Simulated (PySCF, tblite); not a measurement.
**C₃H₇FSeSi: geometry, infrared bands and NMR shifts**

Aim: predict the infrared bands and NMR shifts of C₃H₇FSeSi (`C=C([SiH3])[Se]CF`).

The runs use tblite 0.8.0 and PySCF 2.14.0, with density-fitted response routines of our own; the level of theory stands in each step. All values are computed, except where a source is named. Atoms count from 0, in the outputs and in this text.

## 1. Starting geometry

13 atoms, charge 0, multiplicity 1; geometry from: force field or distance geometry start.

Bonds of the start (Å): C0–C1 1.33, C1–Si2 1.86, C1–Se3 1.92, Se3–C4 1.93, C4–F5 1.37, C0–H6 1.09, C0–H7 1.08, Si2–H8 1.45, Si2–H9 1.49, Si2–H10 1.50, C4–H11 1.13, C4–H12 1.13.

## 2. Relaxing the molecule with GFN2-xTB

Job settings and geometry (Å):

```
{"job": {"kind": "relax", "xc": "GFN2-xTB", "basis": "xTB"}, "charge": 0, "multiplicity": 1}
C     -1.109900     1.648400    -0.899600
C     -0.524800     0.754600    -0.105700
Si    -1.548800    -0.730700     0.336600
Se     1.265300     0.985700     0.542900
C      2.385000    -0.574100     0.347600
F      1.752500    -1.688500    -0.137600
H     -2.131900     1.515200    -1.264300
H     -0.513100     2.519400    -1.148700
H     -0.871200    -1.629600     1.257000
H     -2.831600    -0.213700     0.879000
H     -1.959200    -1.454900    -0.909100
H      3.283000    -0.321300    -0.283300
H      2.800300    -0.810000     1.367700
```

The run is started by

```sh
$ OMP_NUM_THREADS=1 python probes_run.py task.json out
```

The driver reads the jobs from task.json and runs them one after another.

The log of the run:

```text
step      E/eV     max force
  0    -532.11545    1.579
  1    -532.24660    0.975
  2    -532.33387    0.542
  3    -532.35567    0.542
  4    -532.37802    0.296
  5    -532.38533    0.239
  6    -532.39258    0.247
  7    -532.39778    0.220
  8    -532.40339    0.236
  9    -532.41065    0.275
 10    -532.41941    0.261
 11    -532.42625    0.221
 12    -532.43028    0.160
 13    -532.43384    0.188
 14    -532.43859    0.221
 15    -532.44445    0.232
 16    -532.45041    0.272
 17    -532.45560    0.257
 18    -532.46004    0.160
 19    -532.46436    0.206
 20    -532.46822    0.173
 21    -532.47106    0.156
 22    -532.47327    0.125
 23    -532.47547    0.151
 24    -532.47799    0.163
 25    -532.48067    0.146
 26    -532.48313    0.158
 27    -532.48500    0.115
 28    -532.48632    0.106
 29    -532.48752    0.098
 30    -532.48903    0.141
 31    -532.49093    0.159
 32    -532.49265    0.109
 33    -532.49361    0.066
 34    -532.49401    0.044
 35    -532.49433    0.056
 36    -532.49488    0.072
 37    -532.49577    0.084
 38    -532.49699    0.107
 39    -532.49837    0.104
 40    -532.49999    0.113
 41    -532.50217    0.148
 42    -532.50472    0.144
 43    -532.50702    0.103
 44    -532.50882    0.095
 45    -532.51050    0.117
 46    -532.51267    0.120
 47    -532.51559    0.114
 48    -532.51378    0.339
 49    -532.51900    0.088
 50    -532.52017    0.099
 51    -532.51664    0.484
 52    -532.52222    0.084
 53    -532.52334    0.089
 54    -532.52011    0.571
 55    -532.52713    0.088
 56    -532.52904    0.105
 57    -532.52710    0.612
 58    -532.53462    0.107
 59    -532.53754    0.127
 60    -532.53747    0.679
 61    -532.54654    0.121
 62    -532.55043    0.139
 63    -532.54805    0.697
 64    -532.55926    0.118
 65    -532.56243    0.133
 66    -532.56187    0.603
 67    -532.57147    0.173
 68    -532.57519    0.176
 69    -532.58341    0.421
 70    -532.58949    0.122
 71    -532.59233    0.113
 72    -532.59850    0.221
 73    -532.60171    0.076
 74    -532.60370    0.075
 75    -532.60521    0.099
 76    -532.60648    0.092
 77    -532.60805    0.093
 78    -532.60940    0.084
 79    -532.61038    0.104
 80    -532.61114    0.069
 81    -532.61185    0.057
 82    -532.61242    0.086
 83    -532.61300    0.086
 84    -532.61381    0.073
 85    -532.61525    0.058
 86    -532.61569    0.047
 87    -532.61600    0.039
 88    -532.61622    0.038
 89    -532.61649    0.052
 90    -532.61676    0.057
 91    -532.61706    0.053
 92    -532.61739    0.045
 93    -532.61778    0.057
 94    -532.61822    0.062
 95    -532.61870    0.060
 96    -532.61920    0.057
 97    -532.61972    0.056
 98    -532.62023    0.067
 99    -532.62070    0.059
100    -532.62117    0.049
101    -532.62164    0.053
102    -532.62213    0.047
103    -532.62267    0.055
104    -532.62329    0.066
105    -532.62404    0.075
106    -532.62501    0.091
107    -532.62616    0.103
108    -532.62730    0.088
109    -532.62800    0.057
110    -532.62816    0.082
111    -532.62851    0.046
112    -532.62861    0.025
113    -532.62870    0.019
114    -532.62875    0.020
115    -532.62883    0.022
116    -532.62893    0.030
117    -532.62908    0.034
118    -532.62927    0.034
119    -532.62947    0.036
120    -532.62966    0.032
121    -532.62981    0.025
122    -532.62990    0.022
123    -532.62996    0.018
124    -532.63001    0.017
125    -532.63008    0.017
126    -532.63021    0.023
127    -532.63041    0.024
128    -532.63063    0.029
129    -532.63081    0.030
130    -532.63091    0.022
131    -532.63097    0.018
132    -532.63102    0.017
133    -532.63109    0.022
134    -532.63119    0.037
135    -532.63135    0.048
136    -532.63165    0.053
137    -532.63205    0.042
138    -532.63240    0.040
139    -532.63258    0.028
140    -532.63267    0.048
141    -532.63275    0.023
142    -532.63280    0.012
143    -532.63285    0.021
144    -532.63288    0.020
145    -532.63292    0.019
146    -532.63295    0.010
147    -532.63296    0.008
```

Relaxation path: (not every step is listed)

```tsv
step	energy from step 0 (eV)	largest force (eV/Å)
0	0.0000	1.5792
1	-0.1311	0.9746
2	-0.2184	0.5415
3	-0.2402	0.5416
4	-0.2626	0.2956
5	-0.2699	0.2395
6	-0.2771	0.2468
7	-0.2823	0.2199
8	-0.2879	0.2362
21	-0.3556	0.1565
34	-0.3786	0.0438
47	-0.4001	0.1142
60	-0.4220	0.6789
73	-0.4863	0.0758
86	-0.5002	0.0466
99	-0.5053	0.0593
112	-0.5132	0.0249
125	-0.5146	0.0174
138	-0.5169	0.0396
142	-0.5173	0.0119
143	-0.5174	0.0208
144	-0.5174	0.0196
145	-0.5175	0.0187
146	-0.5175	0.0102
147	-0.5175	0.0077
```

Distances of close pairs at the start and the end, largest changes first:

```tsv
bond	before (Å)	after (Å)	change (Å)
C1–Si2	1.858	1.897	+0.040
Si2–H10	1.498	1.462	-0.036
C4–H12	1.126	1.093	-0.033
C4–H11	1.126	1.094	-0.032
Se3–C4	1.930	1.962	+0.032
Si2–H9	1.486	1.460	-0.026
C0–H6	1.093	1.078	-0.015
C1–Se3	1.918	1.933	+0.015
```

The next job starts from the end point, and lists it.

## 3. Infrared spectrum with GFN2-xTB

Job settings and geometry (Å):

```
{"job": {"kind": "ir", "xc": "GFN2-xTB", "basis": "xTB"}, "charge": 0, "multiplicity": 1}
C     -1.147218     1.794246    -0.769793
C     -0.463133     0.822597    -0.175691
Si    -1.269066    -0.781988     0.437297
Se     1.417518     1.146596     0.132998
C      2.099192    -0.691247     0.207686
F      1.908400    -1.332040    -0.974553
H     -2.207747     1.702520    -0.938768
H     -0.685747     2.712560    -1.103526
H     -0.912446    -0.958441     1.849970
H     -2.710661    -0.605671     0.287195
H     -0.796920    -1.917104    -0.354253
H      3.175530    -0.631359     0.394728
H      1.587908    -1.260182     0.988984
```

The log of the run:

```text
mode    cm-1     km/mol
  1      30.5      0.43
  2      74.7      5.04
  3     135.3      0.62
  4     180.6      2.16
  5     183.4      0.69
  6     270.9      9.26
  7     305.3      1.21
  8     318.6      4.29
  9     420.0      9.35
 10     552.2     29.92
 11     558.3     41.60
 12     562.3     31.80
 13     663.4      9.56
 14     742.0      1.01
 15     771.9    173.59
 16     775.9    253.71
 17     795.4    318.85
 18     810.8     39.62
 19     890.8     32.81
 20    1028.4    133.88
 21    1068.7      8.04
 22    1181.1     13.39
 23    1223.1     36.09
 24    1387.3      2.16
 25    1393.2      7.81
 26    1618.2     38.96
 27    2227.9    247.97
 28    2278.3    210.25
 29    2293.2    308.67
 30    2935.3     17.09
 31    2945.0     12.37
 32    3060.4     12.38
 33    3098.2     25.81
```

The strongest bands and the atoms that carry them (share of the mass-weighted mode):

```tsv
cm⁻¹	km/mol	atoms
558	41.6	H8 35 %, H9 33 %, Si2 11 %
772	173.6	H8 43 %, H9 38 %, H10 13 %
776	253.7	H10 37 %, H8 30 %, H9 19 %
795	318.9	H10 42 %, H9 27 %, H8 21 %
1028	133.9	C4 55 %, F5 41 %
2228	248.0	H8 97 %
2278	210.2	H10 97 %
2293	308.7	H9 96 %
```

## 4. Shielding tensors: PBE0/pcSseg-1

The job, as its differences from that of step 3:

```diff
@@ -1,2 +1,2 @@
-{"job": {"kind": "ir", "xc": "GFN2-xTB", "basis": "xTB"}, "charge": 0, "multiplicity": 1}
+{"job": {"kind": "nmr", "xc": "PBE0", "basis": "pcSseg-1"}, "charge": 0, "multiplicity": 1}
 C     -1.147218     1.794246    -0.769793
```

With the program's defaults for keys left out, this is: GIAO PBE0/pcSseg-1 NMR shielding, non-relativistic, gas phase.

The log of the run:

```text
coarse grid: 51888 points
cycle   1  E = -2908.3765839816  dE = -5.527e-01  |g| = 8.192e-01  |ddm| = 3.379e+00
cycle   2  E = -2908.3304421522  dE =  4.614e-02  |g| = 8.253e-01  |ddm| = 8.269e-01
cycle   3  E = -2908.4251294038  dE = -9.469e-02  |g| = 2.078e-01  |ddm| = 6.536e-01
cycle   4  E = -2908.4333042114  dE = -8.175e-03  |g| = 3.376e-02  |ddm| = 1.756e-01
cycle   5  E = -2908.4334443454  dE = -1.401e-04  |g| = 1.168e-02  |ddm| = 3.020e-02
cycle   6  E = -2908.4334744768  dE = -3.013e-05  |g| = 3.431e-03  |ddm| = 1.187e-02
cycle   7  E = -2908.4334771395  dE = -2.663e-06  |g| = 1.064e-03  |ddm| = 3.599e-03
final grid: 107832 points
cycle   8  E = -2908.4334931363  dE =  4.296e-07  |g| = 1.727e-03  |ddm| = 2.989e-03
cycle   9  E = -2908.4334917157  dE =  1.421e-06  |g| = 2.921e-03  |ddm| = 4.116e-03
cycle  10  E = -2908.4334938826  dE = -2.167e-06  |g| = 2.580e-04  |ddm| = 2.498e-03
cycle  11  E = -2908.4334938974  dE = -1.486e-08  |g| = 1.882e-05  |ddm| = 2.272e-04
cycle  12  E = -2908.4334938975  dE = -9.732e-11  |g| = 7.208e-06  |ddm| = 3.367e-05
converged SCF energy = -2908.4334938975

GIAO shielding tensors (ppm)
atom      isotropic    diamagn.    paramagn.     s11        s22        s33       span
  0 C       47.909     251.343    -203.434    -68.326     62.854    149.197    217.524
  1 C       35.071     260.425    -225.354    -63.696     19.758    149.151    212.847
  2 Si     416.608     880.461    -463.853    377.655    408.604    463.565     85.910
  3 Se    1251.580    2997.533   -1745.953    845.932   1296.666   1612.143    766.211
  4 C       93.724     242.010    -148.286     40.751     91.706    148.715    107.964
  5 F      386.615     475.287     -88.672    329.456    370.802    459.588    130.132
  6 H       25.360      30.256      -4.897     21.497     24.020     30.563      9.066
  7 H       25.321      30.423      -5.102     21.510     23.376     31.076      9.566
  8 H       27.166      29.178      -2.012     23.645     26.160     31.693      8.048
  9 H       27.476      29.525      -2.049     24.203     25.646     32.579      8.376
 10 H       27.111      29.387      -2.276     23.145     27.061     31.128      7.983
 11 H       25.718      27.337      -1.619     20.143     25.772     31.238     11.094
 12 H       25.187      29.010      -3.823     20.338     25.798     29.426      9.088
```

Wall time 26 s (1 thread of Arm Neoverse V1, shared host); peak memory 0.83 GiB.

The references, computed at this level on geometries of the same kind, shield at (ppm): ¹H TMS 31.72, ¹³C TMS 186.9, ²⁹Si TMS 349.2, ¹⁹F CFCl3 170.9, ⁷⁷Se Me2Se 1758. Their shielding less the atom's gives the shift. The references are single molecules in the gas phase, so shifts against H2O, NH3, PH3, H3PO4 or CFCl3 are not on the usual liquid scales and can be off by tens of ppm. Atoms listed in one row are averaged.

```tsv
atoms	environment	σ (ppm)	δ (ppm)
C1	fully substituted alkene carbon	35.1	151.9
C0	terminal =CH2 carbon	47.9	139.0
C4	sp3 CH2 bonded to F and Se	93.7	93.2
H7	hydrogen on a terminal =CH2 carbon	25.32	6.40
H6	hydrogen on a terminal =CH2 carbon	25.36	6.36
H11, H12	hydrogen on an sp3 CH2 bonded to F and Se	25.45	6.26
H8, H9, H10	hydrogen on a silicon bonded to C	27.25	4.47
Si2	silicon bonded to C, 3 H	416.6	-67.4
Se3	selenium bonded to 2 C	1252	507
F5	fluorine on an sp3 carbon	386.6	-215.7
```

Charges from the same density, by scheme (e):

```tsv
atoms	Mulliken	IAO	Hirshfeld	ESP fit
C0	-0.08	-0.30	-0.10	-0.32
C1	-0.55	-0.38	-0.12	-0.12
Si2	0.55	0.59	0.30	0.35
Se3	-0.01	0.18	0.05	-0.08
C4	0.07	-0.08	0.00	-0.24
F5	-0.31	-0.30	-0.11	-0.14
```

Mayer bond orders: C0–C1 1.92, C1–Si2 0.80, C1–Se3 1.01, Se3–C4 1.05, C4–F5 0.90.

## 5. What came out

```
                                                              quantity                       value
                             strongest single infrared mode (GFN2-xTB)        795 cm⁻¹, 319 km/mol
                                          zero-point energy (GFN2-xTB)               52.6 kcal/mol
                                ¹³C shifts against TMS (PBE0/pcSseg-1)      151.9, 139.0, 93.2 ppm
¹H shifts against TMS (PBE0/pcSseg-1, means over atoms taken as alike)  6.40, 6.36, 6.26, 4.47 ppm
                               ²⁹Si shifts against TMS (PBE0/pcSseg-1)                   -67.4 ppm
                             ⁷⁷Se shifts against Me2Se (PBE0/pcSseg-1)                     507 ppm
                              ¹⁹F shifts against CFCl3 (PBE0/pcSseg-1)                  -215.7 ppm
```

In words: Relaxing lowered the energy by 0.518 eV in 147 steps; the close pair that moved most is C1–Si2, from 1.858 to 1.897 Å. All 33 modes are real, so the xTB geometry is a minimum. The strongest single mode, at 795 cm⁻¹, is spread over several atoms, H10, H9, H8 among them. GFN2-xTB is a fitted tight-binding method: band positions and strengths are rough. Its intensities can rank the bands wrongly. The most deshielded carbon is C1 (fully substituted alkene carbon), at 151.9 ppm: an sp2 carbon of a C=C bond. At PBE0/pcSseg-1: Shielding is most anisotropic at Se3 (span 766 ppm, paramagnetic term -1746 ppm). Spin-orbit coupling is left out, which matters for shieldings and couplings at and beside the heavy atoms.
